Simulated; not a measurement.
# Zr2N: the cost of one run

Method: DFT PBE, scalar-relativistic, plane waves, PAW.

## Step 1: Starting point

It takes space group P4_2/mnm (No. 136, tetragonal). Conventional cell: a = 5.413 Å, b = 5.413 Å, c = 3.308 Å, α = 90.00°, β = 90.00°, γ = 90.00°. Zr (site symmetry m2m) has 3 N at 2.27 Å in its first shell of neighbours. Around N (site symmetry mmm) lie 6 Zr at 2.27 Å.

Coordinates:

```
CELL_PARAMETERS angstrom
5.41300 5.41300 -3.30779
-5.41300 5.41300 3.30779
5.41300 -5.41300 9.92337
ATOMIC_POSITIONS crystal
Zr 0.29613 0.07403 0.07403
Zr 0.29613 0.32403 0.32403
Zr 0.79612 0.57403 0.07403
Zr 0.29613 0.57403 0.57403
Zr 0.29613 0.82403 0.82403
Zr 0.79612 0.82403 0.32403
Zr 0.79612 0.07403 0.57403
Zr 0.79612 0.32403 0.82403
Zr 0.20388 0.67597 0.17597
Zr 0.20388 0.92597 0.42597
Zr 0.20388 0.17597 0.67597
Zr 0.70388 0.17597 0.17597
Zr 0.70388 0.42597 0.42597
Zr 0.20388 0.42597 0.92597
Zr 0.70388 0.67597 0.67597
Zr 0.70388 0.92597 0.92597
Zr 0.00000 0.27791 0.07403
Zr 0.00000 0.52791 0.32403
Zr 0.50000 0.77791 0.07403
Zr 0.00000 0.77791 0.57403
Zr 0.00000 0.02791 0.82403
Zr 0.50000 0.02791 0.32403
Zr 0.50000 0.27791 0.57403
Zr 0.50000 0.52791 0.82403
Zr 0.00000 0.97209 0.17597
Zr 0.00000 0.22209 0.42597
Zr 0.50000 0.47209 0.17597
Zr 0.00000 0.47209 0.67597
Zr 0.00000 0.72209 0.92597
Zr 0.50000 0.72209 0.42597
Zr 0.50000 0.97209 0.67597
Zr 0.50000 0.22209 0.92597
N 0.00000 0.00000 0.00000
N 0.00000 0.25000 0.25000
N 0.50000 0.50000 0.00000
N 0.00000 0.50000 0.50000
N 0.00000 0.75000 0.75000
N 0.50000 0.75000 0.25000
N 0.50000 0.00000 0.50000
N 0.50000 0.25000 0.75000
N 0.00000 0.50000 0.00000
N 0.00000 0.75000 0.25000
N 0.00000 0.00000 0.50000
N 0.50000 0.00000 0.00000
N 0.50000 0.25000 0.25000
N 0.00000 0.25000 0.75000
N 0.50000 0.50000 0.50000
N 0.50000 0.75000 0.75000
```

The runs take a perfect supercell of 48 atoms; the defect goes to fractional position (0.000, 0.000, 0.000).

## Step 2: The perfect supercell

The input, input.yaml:

```yaml
crystal:
  lattice:
    - [5.413003, 5.413003, -3.307789]
    - [-5.413003, 5.413003, 3.307789]
    - [5.413002, -5.413002, 9.923367]
  atoms:
    - { symbol: Zr, position: [0.296125, 0.074032, 0.074031] }
    - { symbol: Zr, position: [0.296125, 0.324032, 0.324031] }
    - { symbol: Zr, position: [0.796125, 0.574032, 0.074031] }
    - { symbol: Zr, position: [0.296125, 0.574032, 0.574031] }
    - { symbol: Zr, position: [0.296125, 0.824032, 0.824031] }
    - { symbol: Zr, position: [0.796125, 0.824032, 0.324031] }
    - { symbol: Zr, position: [0.796125, 0.074032, 0.574031] }
    - { symbol: Zr, position: [0.796125, 0.324032, 0.824031] }
    - { symbol: Zr, position: [0.203875, 0.675968, 0.175969] }
    - { symbol: Zr, position: [0.203875, 0.925968, 0.425969] }
    - { symbol: Zr, position: [0.203875, 0.175968, 0.675969] }
    - { symbol: Zr, position: [0.703875, 0.175968, 0.175969] }
    - { symbol: Zr, position: [0.703875, 0.425968, 0.425969] }
    - { symbol: Zr, position: [0.203875, 0.425968, 0.925969] }
    - { symbol: Zr, position: [0.703875, 0.675968, 0.675969] }
    - { symbol: Zr, position: [0.703875, 0.925968, 0.925969] }
    - { symbol: Zr, position: [0.0, 0.277906, 0.074031] }
    - { symbol: Zr, position: [0.0, 0.527906, 0.324031] }
    - { symbol: Zr, position: [0.5, 0.777906, 0.074031] }
    - { symbol: Zr, position: [0.0, 0.777906, 0.574031] }
    - { symbol: Zr, position: [0.0, 0.027906, 0.824031] }
    - { symbol: Zr, position: [0.5, 0.027906, 0.324031] }
    - { symbol: Zr, position: [0.5, 0.277906, 0.574031] }
    - { symbol: Zr, position: [0.5, 0.527906, 0.824031] }
    - { symbol: Zr, position: [0.0, 0.972094, 0.175969] }
    - { symbol: Zr, position: [0.0, 0.222094, 0.425969] }
    - { symbol: Zr, position: [0.5, 0.472094, 0.175969] }
    - { symbol: Zr, position: [0.0, 0.472094, 0.675969] }
    - { symbol: Zr, position: [0.0, 0.722094, 0.925969] }
    - { symbol: Zr, position: [0.5, 0.722094, 0.425969] }
    - { symbol: Zr, position: [0.5, 0.972094, 0.675969] }
    - { symbol: Zr, position: [0.5, 0.222094, 0.925969] }
    - { symbol: "N", position: [0.0, 0.0, 0.0] }
    - { symbol: "N", position: [0.0, 0.25, 0.25] }
    - { symbol: "N", position: [0.5, 0.5, 0.0] }
    - { symbol: "N", position: [0.0, 0.5, 0.5] }
    - { symbol: "N", position: [0.0, 0.75, 0.75] }
    - { symbol: "N", position: [0.5, 0.75, 0.25] }
    - { symbol: "N", position: [0.5, 0.0, 0.5] }
    - { symbol: "N", position: [0.5, 0.25, 0.75] }
    - { symbol: "N", position: [0.0, 0.5, 0.0] }
    - { symbol: "N", position: [0.0, 0.75, 0.25] }
    - { symbol: "N", position: [0.0, 0.0, 0.5] }
    - { symbol: "N", position: [0.5, 0.0, 0.0] }
    - { symbol: "N", position: [0.5, 0.25, 0.25] }
    - { symbol: "N", position: [0.0, 0.25, 0.75] }
    - { symbol: "N", position: [0.5, 0.5, 0.5] }
    - { symbol: "N", position: [0.5, 0.75, 0.75] }
basis:
  ecutwfc: 420
  fft_grid_basis: typed
kpoints:
  mp_grid: { grid: [2, 2, 2] }
hamiltonian:
  xc: pbe
  pseudopotentials: { kind: paw }
scf:
  occupations: { method: gaussian, width: 0.05 }
output:
  forces: true
  stress: false
  eigenvalues: true
  bader: false
  write_density: true
  volumetric_format: npy
```

Started as:

```
$ dft run input.yaml --threads 8 --pin off --max-ram 16384MiB --backend cpu --events-out ev --progress --plain --runs-dir out
```

Q: Estimate wall time and peak memory on 8 threads of Arm Neoverse V2, shared host.

About 15 s, with a peak of 6.1 GiB.
